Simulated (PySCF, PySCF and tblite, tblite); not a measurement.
# C6H6GeS: telling isomers apart by computed NMR, part 2 of 4

PySCF and tblite. Atoms count from 0. The steps go on from the part before.

## 8. GFN2-xTB relaxation, isomer C, conformer 1

The job: settings as JSON, then the geometry in Å.

```
{"job": {"xc": "GFN2-xTB", "basis": "xTB", "kind": "relax"}, "charge": 0, "multiplicity": 1}
C      3.640600     0.712300     0.388000
C      2.520800     0.259300     0.247400
C      1.215600    -0.297700     0.103500
C      0.954200    -1.653500     0.061200
S     -0.704900    -1.882600    -0.102300
C     -1.102900    -0.249600    -0.169600
Ge    -2.879100     0.452100    -0.281000
C      0.065600     0.505000    -0.019400
H      4.608200     1.116100     0.505600
H      1.689300    -2.448400     0.160200
H     -3.766700    -0.526100    -1.099700
H     -3.464300     0.595700     1.153400
H     -2.852500     1.835200    -0.962500
H      0.075500     1.582000    -0.007000
```

What it wrote:

```text
step      E/eV     max force
  0    -570.51779    2.288
  1    -570.62182    3.354
  2    -570.63313    2.923
  3    -570.70242    0.452
  4    -570.71377    0.300
  5    -570.72398    0.393
  6    -570.72977    0.278
  7    -570.73171    0.160
  8    -570.73273    0.077
  9    -570.73309    0.052
 10    -570.73350    0.070
 11    -570.73381    0.058
 12    -570.73411    0.057
 13    -570.73440    0.058
 14    -570.73471    0.058
 15    -570.73497    0.049
 16    -570.73516    0.043
 17    -570.73533    0.037
 18    -570.73533    0.037
 19    -570.73542    0.031
 20    -570.73561    0.060
 21    -570.73561    0.132
 22    -570.73573    0.029
 23    -570.73584    0.044
 24    -570.73598    0.077
 25    -570.73609    0.059
 26    -570.73618    0.027
 27    -570.73627    0.043
 28    -570.73638    0.070
 29    -570.73652    0.067
 30    -570.73668    0.055
 31    -570.73682    0.041
 32    -570.73694    0.041
 33    -570.73703    0.035
 34    -570.73712    0.031
 35    -570.73719    0.028
 36    -570.73724    0.021
 37    -570.73727    0.016
 38    -570.73730    0.018
 39    -570.73735    0.022
 40    -570.73740    0.025
 41    -570.73744    0.019
 42    -570.73747    0.018
 43    -570.73749    0.015
 44    -570.73753    0.026
 45    -570.73757    0.032
 46    -570.73763    0.024
 47    -570.73769    0.019
 48    -570.73775    0.027
 49    -570.73782    0.037
 50    -570.73791    0.039
 51    -570.73803    0.032
 52    -570.73818    0.034
 53    -570.73834    0.036
 54    -570.73846    0.035
 55    -570.73853    0.022
 56    -570.73857    0.018
 57    -570.73861    0.019
 58    -570.73864    0.020
 59    -570.73866    0.016
 60    -570.73868    0.010
 61    -570.73870    0.018
 62    -570.73873    0.033
 63    -570.73880    0.049
 64    -570.73893    0.060
 65    -570.73910    0.050
 66    -570.73929    0.032
 67    -570.73949    0.037
 68    -570.73971    0.067
 69    -570.73993    0.068
 70    -570.74008    0.035
 71    -570.74019    0.027
 72    -570.74032    0.051
 73    -570.74053    0.097
 74    -570.74081    0.139
 75    -570.74003    0.114
 76    -570.74123    0.067
 77    -570.74134    0.040
 78    -570.74153    0.052
 79    -570.74162    0.063
 80    -570.74193    0.072
 81    -570.74214    0.046
 82    -570.74232    0.038
 83    -570.74252    0.057
 84    -570.74279    0.075
 85    -570.74305    0.049
 86    -570.74305    0.056
 87    -570.74334    0.056
 88    -570.74339    0.125
 89    -570.74359    0.066
 90    -570.74380    0.026
 91    -570.74396    0.033
 92    -570.74412    0.042
 93    -570.74420    0.022
 94    -570.74424    0.019
 95    -570.74427    0.014
 96    -570.74429    0.014
 97    -570.74430    0.008
 98    -570.74430    0.004
 99    -570.74431    0.003
```

Relaxing gained 0.227 eV and moved the atoms by 0.30 Å on average (rms).

## 9. Shieldings, isomer C, conformer 1: PBE0/pcSseg-1

The job: settings as JSON, then the geometry in Å.

```
{"job": {"xc": "PBE0", "basis": "pcSseg-1", "kind": "nmr", "pop": false}, "charge": 0, "multiplicity": 1}
C      3.658398     0.696081     0.231956
C      2.551299     0.233845     0.190575
C      1.239872    -0.280890     0.136412
C      0.927228    -1.606988     0.251744
S     -0.758953    -1.884157     0.138339
C     -1.074958    -0.191840    -0.069131
Ge    -2.886023     0.437331    -0.295211
C      0.081916     0.523230    -0.047178
H      4.628410     1.093089     0.268490
H      1.598726    -2.430281     0.396497
H     -3.509408    -0.185702    -1.499592
H     -3.717225     0.083110     0.892751
H     -2.856820     1.918531    -0.459576
H      0.116860     1.594167    -0.158243
```

What it wrote:

```text
coarse grid: 59648 points
cycle   1  E = -2706.3340884402  dE =  7.719e-01  |g| = 9.029e-01  |ddm| = 4.177e+00
cycle   2  E = -2706.3092749848  dE =  2.481e-02  |g| = 9.046e-01  |ddm| = 1.247e+00
cycle   3  E = -2706.3989137471  dE = -8.964e-02  |g| = 1.570e-01  |ddm| = 8.201e-01
cycle   4  E = -2706.4036914675  dE = -4.778e-03  |g| = 8.541e-02  |ddm| = 2.939e-01
cycle   5  E = -2706.4054188060  dE = -1.727e-03  |g| = 1.995e-02  |ddm| = 9.578e-02
cycle   6  E = -2706.4055081515  dE = -8.935e-05  |g| = 6.795e-03  |ddm| = 1.906e-02
cycle   7  E = -2706.4055179525  dE = -9.801e-06  |g| = 2.049e-03  |ddm| = 7.416e-03
final grid: 124264 points
cycle   8  E = -2706.4054911945  dE =  2.934e-06  |g| = 3.886e-03  |ddm| = 6.902e-03
cycle   9  E = -2706.4054770003  dE =  1.419e-05  |g| = 8.212e-03  |ddm| = 1.177e-02
cycle  10  E = -2706.4054951563  dE = -1.816e-05  |g| = 7.263e-04  |ddm| = 8.020e-03
cycle  11  E = -2706.4054952818  dE = -1.256e-07  |g| = 1.298e-04  |ddm| = 6.557e-04
cycle  12  E = -2706.4054952859  dE = -4.108e-09  |g| = 2.434e-05  |ddm| = 1.429e-04
cycle  13  E = -2706.4054952861  dE = -1.637e-10  |g| = 3.842e-06  |ddm| = 3.151e-05
converged SCF energy = -2706.4054952861

GIAO shielding tensors (ppm)
atom      isotropic    diamagn.    paramagn.     s11        s22        s33       span
  0 C       99.833     259.713    -159.880     32.686     54.157    212.656    179.970
  1 C      104.218     242.744    -138.526      4.245      7.415    300.995    296.750
  2 C       60.718     259.574    -198.856    -10.833     50.641    142.347    153.180
  3 C       38.715     254.564    -215.848    -52.891     30.475    138.562    191.453
  4 S      242.759    1056.731    -813.972     92.742    262.611    372.924    280.182
  5 C       49.065     265.795    -216.730    -26.873     25.424    148.645    175.518
  6 Ge    1573.129    2752.321   -1179.193   1508.510   1534.626   1676.250    167.740
  7 C       41.127     249.003    -207.876    -44.460     37.461    130.379    174.839
  8 H       28.977      33.888      -4.911     24.396     25.247     37.288     12.892
  9 H       23.943      31.427      -7.484     21.142     24.382     26.305      5.163
 10 H       27.472      27.393       0.079     20.360     22.840     39.217     18.858
 11 H       27.468      27.388       0.080     20.372     22.812     39.219     18.847
 12 H       27.556      27.677      -0.121     20.162     23.350     39.157     18.995
 13 H       24.207      32.319      -8.113     20.090     23.729     28.800      8.710
```

Wall time 30 s (1 thread of Arm Neoverse V1, shared host); peak memory 0.88 GiB.

In short: HOMO -6.81 eV, LUMO -1.10 eV; dipole 0.20 D.

## 10. Boltzmann average, isomer C: properties at PBE0/pcSseg-1

The job: settings as JSON, then the geometry in Å.

```
{"job": {"study": "conf", "smiles": "C#Cc1cs[c]([GeH3])c1", "search": {"seed": 3048, "n_embed": 45, "ff_keep": 10, "window": 2.5, "nmax": 3, "temps": [250, 298.15, 350], "t_ref": 298.15, "order": 0.001}, "level": {"nmr": {"xc": "PBE0", "basis": "pcSseg-1"}}, "kind": "conf"}, "charge": 0, "multiplicity": 1}
C      3.658398     0.696081     0.231956
C      2.551299     0.233845     0.190575
C      1.239872    -0.280890     0.136412
C      0.927228    -1.606988     0.251744
S     -0.758953    -1.884157     0.138339
C     -1.074958    -0.191840    -0.069131
Ge    -2.886023     0.437331    -0.295211
C      0.081916     0.523230    -0.047178
H      4.628410     1.093089     0.268490
H      1.598726    -2.430281     0.396497
H     -3.509408    -0.185702    -1.499592
H     -3.717225     0.083110     0.892751
H     -2.856820     1.918531    -0.459576
H      0.116860     1.594167    -0.158243
```

What it wrote:

```text
conformer  sym    E(xTB)   E(DFT)   G(298.15 K)  weight  dipole/D
    1     Cs      0.000    0.000    0.000   1.0000    0.201

mean shielding (ppm) by class
class atoms           250 K   298.15 K      350 K
  0 C  0             99.833     99.833     99.833
  1 C  1            104.218    104.218    104.218
  2 C  2             60.718     60.718     60.718
  3 C  3             38.715     38.715     38.715
  4 S  4            242.759    242.759    242.759
  5 C  5             49.065     49.065     49.065
  6 Ge 6           1573.129   1573.129   1573.129
  7 C  7             41.127     41.127     41.127
  8 H  8             28.977     28.977     28.977
  9 H  9             23.943     23.943     23.943
 10 H  10,11,12      27.499     27.499     27.499
 11 H  13            24.207     24.207     24.207
```

The search (ETKDG and KDG, UFF, GFN2-xTB) embedded 45 structures, kept 2 distinct ones after the force field and 1 after xTB; 1 was carried on (window 2.5 kcal/mol at the search's own energies). Energies: PBE0/pcSseg-1 with D3(BJ).

The conformers at 298 K:

```
no.  group  mirror pair  ΔE xTB  ΔE DFT    ΔG  weight (%)  μ (D)     A, B, C (GHz)
  1     Cs           no    0.00    0.00  0.00       100.0   0.20  2.86, 0.59, 0.49
```

Energies in kcal/mol. ΔG holds xTB vibrations and rotation, symmetry numbers and mirror pairs.

Shifts against references run at the same level (33S CS2 504, 13C TMS 186.9, 73Ge GeMe4 1331, 1H TMS 31.72 ppm of shielding), by class of atoms, at 298 K:

```csv
atoms,environment,average
C3,aromatic CH next to the ring sulfur,148.2
C7,aromatic CH,145.8
C5,substituted aromatic carbon next to the ring sulfur,137.9
C2,substituted aromatic carbon,126.2
C0,terminal alkyne carbon,87.1
C1,alkyne carbon,82.7
H9,hydrogen on an aromatic CH next to the ring sulfur,7.77
H13,hydrogen on an aromatic CH,7.51
"H10, H11, H12",hydrogen on a germanium bonded to C,4.22
H8,hydrogen on a terminal alkyne carbon,2.74
S4,aromatic ring sulfur,261
Ge6,"germanium bonded to C, 3 H",-242
```

Effective distances for nuclear Overhauser effects, ⟨r⁻⁶⟩^(−1/6) over all pairs of two classes (Å): H10···H13 3.48.

## 11. GFN2-xTB relaxation, isomer D, conformer 1

The job: settings as JSON, then the geometry in Å.

```
{"job": {"xc": "GFN2-xTB", "basis": "xTB", "kind": "relax"}, "charge": 0, "multiplicity": 1}
C     -2.400100    -2.052800    -0.257900
C     -1.302100    -1.586600    -0.183900
C      0.037400    -1.046100    -0.071900
S      1.438600    -1.943500    -0.041600
C      2.490300    -0.645800     0.107000
C      1.734900     0.524000     0.111500
C      0.361600     0.307800     0.003200
Ge    -0.917300     1.740800     0.057600
H     -3.379800    -2.455400    -0.328700
H      3.565000    -0.702800     0.173300
H      2.178500     1.506800     0.200400
H     -2.102900     1.403200    -0.899700
H     -0.249300     3.055600    -0.387700
H     -1.455300     1.894300     1.496100
```

What it wrote:

```text
step      E/eV     max force
  0    -570.42871    3.113
  1    -570.57641    4.225
  2    -570.63416    2.835
  3    -570.69814    0.632
  4    -570.71460    0.615
  5    -570.73347    0.503
  6    -570.74093    0.265
  7    -570.74605    0.194
  8    -570.74895    0.131
  9    -570.75021    0.115
 10    -570.75164    0.155
 11    -570.75319    0.144
 12    -570.75442    0.081
 13    -570.75508    0.064
 14    -570.75546    0.054
 15    -570.75576    0.063
 16    -570.75602    0.048
 17    -570.75619    0.028
 18    -570.75619    0.028
 19    -570.75626    0.025
 20    -570.75631    0.133
 21    -570.75642    0.036
 22    -570.75645    0.022
 23    -570.75652    0.017
 24    -570.75663    0.036
 25    -570.75672    0.040
 26    -570.75680    0.030
 27    -570.75685    0.030
 28    -570.75692    0.030
 29    -570.75701    0.038
 30    -570.75713    0.043
 31    -570.75724    0.027
 32    -570.75729    0.015
 33    -570.75731    0.017
 34    -570.75734    0.018
 35    -570.75736    0.014
 36    -570.75737    0.007
 37    -570.75737    0.006
 38    -570.75737    0.007
 39    -570.75738    0.010
 40    -570.75739    0.011
 41    -570.75741    0.010
 42    -570.75743    0.011
 43    -570.75746    0.012
 44    -570.75749    0.015
 45    -570.75754    0.020
 46    -570.75760    0.021
 47    -570.75766    0.017
 48    -570.75771    0.017
 49    -570.75774    0.015
 50    -570.75778    0.016
 51    -570.75782    0.022
 52    -570.75788    0.022
 53    -570.75794    0.024
 54    -570.75799    0.021
 55    -570.75804    0.019
 56    -570.75809    0.017
 57    -570.75813    0.016
 58    -570.75817    0.015
 59    -570.75821    0.016
 60    -570.75826    0.021
 61    -570.75833    0.027
 62    -570.75844    0.037
 63    -570.75857    0.036
 64    -570.75874    0.032
 65    -570.75895    0.040
 66    -570.75915    0.039
 67    -570.75890    0.103
 68    -570.75936    0.037
 69    -570.75946    0.027
 70    -570.75956    0.026
 71    -570.75989    0.038
 72    -570.76001    0.037
 73    -570.76015    0.030
 74    -570.76032    0.024
 75    -570.76038    0.019
 76    -570.76044    0.014
 77    -570.76047    0.012
 78    -570.76050    0.014
 79    -570.76054    0.017
 80    -570.76059    0.018
 81    -570.76066    0.021
 82    -570.76072    0.021
 83    -570.76077    0.017
 84    -570.76082    0.026
 85    -570.76087    0.037
 86    -570.76091    0.032
 87    -570.76096    0.021
 88    -570.76100    0.021
 89    -570.76113    0.017
 90    -570.76120    0.020
 91    -570.76123    0.013
 92    -570.76125    0.017
 93    -570.76128    0.011
 94    -570.76130    0.009
 95    -570.76131    0.009
 96    -570.76132    0.008
 97    -570.76133    0.007
 98    -570.76135    0.008
 99    -570.76136    0.007
100    -570.76137    0.004
```

Relaxing gained 0.333 eV and moved the atoms by 0.28 Å on average (rms).

## 12. Shieldings, isomer D, conformer 1: PBE0/pcSseg-1

The job: settings as JSON, then the geometry in Å.

```
{"job": {"xc": "PBE0", "basis": "pcSseg-1", "kind": "nmr", "pop": false}, "charge": 0, "multiplicity": 1}
C     -2.353991    -2.024160    -0.109303
C     -1.247449    -1.553823    -0.070893
C      0.038537    -1.009119    -0.027041
S      1.451803    -2.024430    -0.020539
C      2.467145    -0.639204     0.037771
C      1.762106     0.519764     0.051048
C      0.361433     0.325068     0.014796
Ge    -0.965194     1.739183     0.022882
H     -3.320148    -2.431023    -0.141771
H      3.531113    -0.773648     0.059088
H      2.216407     1.495854     0.085622
H     -1.785974     1.717318    -1.223384
H     -0.265730     3.055180     0.114543
H     -1.890736     1.602567     1.185015
```

What it wrote:

```text
coarse grid: 59648 points
cycle   1  E = -2706.3324098396  dE =  7.738e-01  |g| = 9.075e-01  |ddm| = 4.203e+00
cycle   2  E = -2706.3054822463  dE =  2.693e-02  |g| = 9.163e-01  |ddm| = 1.266e+00
cycle   3  E = -2706.3971916195  dE = -9.171e-02  |g| = 1.690e-01  |ddm| = 8.205e-01
cycle   4  E = -2706.4031343890  dE = -5.943e-03  |g| = 8.354e-02  |ddm| = 2.965e-01
cycle   5  E = -2706.4048652098  dE = -1.731e-03  |g| = 8.680e-03  |ddm| = 9.845e-02
cycle   6  E = -2706.4048781479  dE = -1.294e-05  |g| = 3.588e-03  |ddm| = 1.133e-02
cycle   7  E = -2706.4048807118  dE = -2.564e-06  |g| = 1.397e-03  |ddm| = 4.726e-03
final grid: 124264 points
cycle   8  E = -2706.4049110775  dE =  1.305e-06  |g| = 2.584e-03  |ddm| = 5.153e-03
cycle   9  E = -2706.4049056576  dE =  5.420e-06  |g| = 5.085e-03  |ddm| = 9.179e-03
cycle  10  E = -2706.4049129364  dE = -7.279e-06  |g| = 4.250e-04  |ddm| = 6.048e-03
cycle  11  E = -2706.4049129782  dE = -4.177e-08  |g| = 8.695e-05  |ddm| = 3.647e-04
cycle  12  E = -2706.4049129802  dE = -1.940e-09  |g| = 1.006e-05  |ddm| = 8.498e-05
cycle  13  E = -2706.4049129802  dE = -2.819e-11  |g| = 3.872e-06  |ddm| = 1.751e-05
converged SCF energy = -2706.4049129802

GIAO shielding tensors (ppm)
atom      isotropic    diamagn.    paramagn.     s11        s22        s33       span
  0 C       91.153     260.818    -169.665     26.849     57.106    189.505    162.656
  1 C      104.488     243.091    -138.603      6.032      8.210    299.221    293.189
  2 C       49.028     263.971    -214.944    -34.399     55.215    126.268    160.667
  3 S      210.136    1055.390    -845.254     37.063    232.051    361.295    324.231
  4 C       50.488     261.552    -211.064    -35.854     47.149    140.168    176.023
  5 C       49.973     250.421    -200.448    -28.392     41.581    136.730    165.122
  6 C       43.732     258.107    -214.374    -37.643     16.173    152.667    190.310
  7 Ge    1585.471    2754.129   -1168.658   1519.580   1557.599   1679.235    159.654
  8 H       28.322      34.342      -6.020     24.048     25.140     35.777     11.729
  9 H       24.520      30.088      -5.567     21.486     24.594     27.482      5.996
 10 H       24.491      31.088      -6.597     20.165     25.786     27.523      7.358
 11 H       27.487      28.353      -0.866     20.476     23.128     38.858     18.382
 12 H       27.718      28.746      -1.028     20.136     23.277     39.740     19.604
 13 H       27.477      28.368      -0.891     20.378     23.268     38.786     18.408
```

It took 30 s on 1 thread of Arm Neoverse V1, shared host; peak memory 0.88 GiB.

Key values: HOMO -6.70 eV, LUMO -1.41 eV; dipole 0.65 D.

## 13. The ensemble, isomer D: properties at PBE0/pcSseg-1

The job: settings as JSON, then the geometry in Å.

```
{"job": {"study": "conf", "smiles": "C#Cc1scc[c]1[GeH3]", "search": {"seed": 3048, "n_embed": 45, "ff_keep": 10, "window": 2.5, "nmax": 3, "temps": [250, 298.15, 350], "t_ref": 298.15, "order": 0.001}, "level": {"nmr": {"xc": "PBE0", "basis": "pcSseg-1"}}, "kind": "conf"}, "charge": 0, "multiplicity": 1}
C     -2.353991    -2.024160    -0.109303
C     -1.247449    -1.553823    -0.070893
C      0.038537    -1.009119    -0.027041
S      1.451803    -2.024430    -0.020539
C      2.467145    -0.639204     0.037771
C      1.762106     0.519764     0.051048
C      0.361433     0.325068     0.014796
Ge    -0.965194     1.739183     0.022882
H     -3.320148    -2.431023    -0.141771
H      3.531113    -0.773648     0.059088
H      2.216407     1.495854     0.085622
H     -1.785974     1.717318    -1.223384
H     -0.265730     3.055180     0.114543
H     -1.890736     1.602567     1.185015
```

What it wrote:

```text
conformer  sym    E(xTB)   E(DFT)   G(298.15 K)  weight  dipole/D
    1     Cs      0.000    0.000    0.000   1.0000    0.649

mean shielding (ppm) by class
class atoms           250 K   298.15 K      350 K
  0 C  0             91.153     91.153     91.153
  1 C  1            104.488    104.488    104.488
  2 C  2             49.028     49.028     49.028
  3 S  3            210.136    210.136    210.136
  4 C  4             50.488     50.488     50.488
  5 C  5             49.973     49.973     49.973
  6 C  6             43.732     43.732     43.732
  7 Ge 7           1585.471   1585.471   1585.471
  8 H  8             28.322     28.322     28.322
  9 H  9              24.52      24.52      24.52
 10 H  10            24.491     24.491     24.491
 11 H  11,12,13      27.561     27.561     27.561
```

The search (ETKDG and KDG, UFF, GFN2-xTB) embedded 45 structures, kept 1 distinct ones after the force field and 1 after xTB; 1 was carried on (window 2.5 kcal/mol at the search's own energies). Energies: PBE0/pcSseg-1 with D3(BJ).

Conformer by conformer (298 K):

| no. | group | mirror pair | ΔE xTB | ΔE DFT | ΔG | weight (%) | μ (D) | A, B, C (GHz) |
| --- | --- | --- | --- | --- | --- | --- | --- | --- |
| 1 | Cs | no | 0.00 | 0.00 | 0.00 | 100.0 | 0.65 | 1.85, 0.88, 0.60 |

Energies in kcal/mol. ΔG holds xTB vibrations and rotation, symmetry numbers and mirror pairs.

Shifts against references run at the same level (33S CS2 504, 13C TMS 186.9, 73Ge GeMe4 1331, 1H TMS 31.72 ppm of shielding), by class of atoms, at 298 K:

```csv
atoms,environment,average
C6,substituted aromatic carbon,143.2
C2,substituted aromatic carbon next to the ring sulfur,137.9
C5,aromatic CH,137.0
C4,aromatic CH next to the ring sulfur,136.4
C0,terminal alkyne carbon,95.8
C1,alkyne carbon,82.4
H10,hydrogen on an aromatic CH,7.23
H9,hydrogen on an aromatic CH next to the ring sulfur,7.20
"H11, H12, H13",hydrogen on a germanium bonded to C,4.16
H8,hydrogen on a terminal alkyne carbon,3.39
S3,aromatic ring sulfur,294
Ge7,"germanium bonded to C, 3 H",-255
```

Effective distances for nuclear Overhauser effects, ⟨r⁻⁶⟩^(−1/6) over all pairs of two classes (Å): H9···H10 2.62; H10···H11 3.41.

(Continued in part 3 of 4.)
